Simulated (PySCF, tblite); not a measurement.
**C₅H₁₂SSeSi: geometry, infrared bands and NMR shifts**

Aim: predict the infrared bands and NMR shifts of C₅H₁₂SSeSi (`CS[Si@@H]1[C@H](C)[C@@H]1[Se]C`).

Computed with tblite 0.8.0 and PySCF 2.14.0, with density-fitted response routines of our own, on a single molecule in the gas phase. Atoms count from 0, in the outputs and in this text.

## 1. The molecule as given

20 atoms, charge 0, multiplicity 1; geometry from: force field or distance geometry start.

Bonds of the start (Å): C0–S1 1.83, S1–Si2 2.11, Si2–C3 1.85, C3–C4 1.52, C3–C5 1.53, C5–Se6 1.93, Se6–C7 1.94, C5–Si2 1.88, C0–H8 1.11, C0–H9 1.11, C0–H10 1.10, Si2–H11 1.46, C3–H12 1.08, C4–H13 1.10, C4–H14 1.11, C4–H15 1.12, C5–H16 1.11, C7–H17 1.13, C7–H18 1.10, C7–H19 1.11.

## 2. Relaxing the molecule with GFN2-xTB

What the job is given:

```
{"job": {"kind": "relax", "xc": "GFN2-xTB", "basis": "xTB"}, "charge": 0, "multiplicity": 1}
C      3.591300    -1.582900     0.010600
S      1.971500    -1.011100     0.647000
Si     1.018400     0.040900    -0.911500
C     -0.005400     1.551600    -0.589000
C     -0.178000     2.082400     0.824600
C     -0.842900     0.306600    -0.866500
Se    -1.852100    -0.308800     0.658100
C     -3.493800    -1.171200     0.102300
H      3.515300    -1.974700    -1.021700
H      4.016600    -2.393500     0.630000
H      4.225500    -0.689300    -0.033100
H      1.523500    -0.240900    -2.250500
H      0.030700     2.318900    -1.348800
H      0.549900     2.880700     1.056300
H     -0.205000     1.288700     1.595500
H     -1.195700     2.559500     0.848300
H     -1.365600     0.365800    -1.842700
H     -3.293900    -2.277200     0.166300
H     -3.724400    -0.836500    -0.918400
H     -4.290900    -0.898300     0.830400
```

Command:

```bash
$ OMP_NUM_THREADS=1 python probes_run.py task.json out
```

The driver reads the jobs from task.json and runs them one after another.

**Question.** This job is followed by: GFN2-xTB harmonic vibrations, gas phase; GIAO PBE0/pcSseg-1 NMR shielding, non-relativistic, gas phase. Predict these results of the whole session: strongest single infrared mode (GFN2-xTB); zero-point energy (GFN2-xTB); 13C shifts against TMS (PBE0/pcSseg-1); 1H shifts against TMS (PBE0/pcSseg-1, means over atoms taken as alike); 33S shifts against CS2 (PBE0/pcSseg-1); 29Si shifts against TMS (PBE0/pcSseg-1); 77Se shifts against Me2Se (PBE0/pcSseg-1).

As calculated:

```
                                                              quantity                                   value
                             strongest single infrared mode (GFN2-xTB)                   2357 cm⁻¹, 269 km/mol
                                          zero-point energy (GFN2-xTB)                           96.5 kcal/mol
                                13C shifts against TMS (PBE0/pcSseg-1)        34.2, 22.1, 21.0, 15.8, 15.8 ppm
1H shifts against TMS (PBE0/pcSseg-1, means over atoms taken as alike)  3.98, 3.06, 2.14, 1.94, 1.63, 1.54 ppm
                                33S shifts against CS2 (PBE0/pcSseg-1)                                -208 ppm
                               29Si shifts against TMS (PBE0/pcSseg-1)                               -82.2 ppm
                             77Se shifts against Me2Se (PBE0/pcSseg-1)                                  69 ppm
```

In words: Relaxing lowered the energy by 0.704 eV in 187 steps; the close pair that moved most is Si2–C3, from 1.853 to 1.892 Å. No mode is imaginary among the 54: a minimum at this level. The strongest single mode, at 2357 cm⁻¹, moves mainly H11. Unscaled tight-binding wavenumbers are off by several per cent, some by more. Its intensities can rank the bands wrongly. At PBE0/pcSseg-1: The widest tensor belongs to Se6: span 794 ppm, with a paramagnetic part of -1310 ppm. Spin-orbit coupling is left out, which matters for shieldings and couplings at and beside the heavy atoms.

Wall times with 20 atoms in the input: PBE0/pcSseg-1 NMR shielding in PySCF, 27 s, on one thread of AMD EPYC 9R45. The hosts were shared with other jobs, which can slow a run.
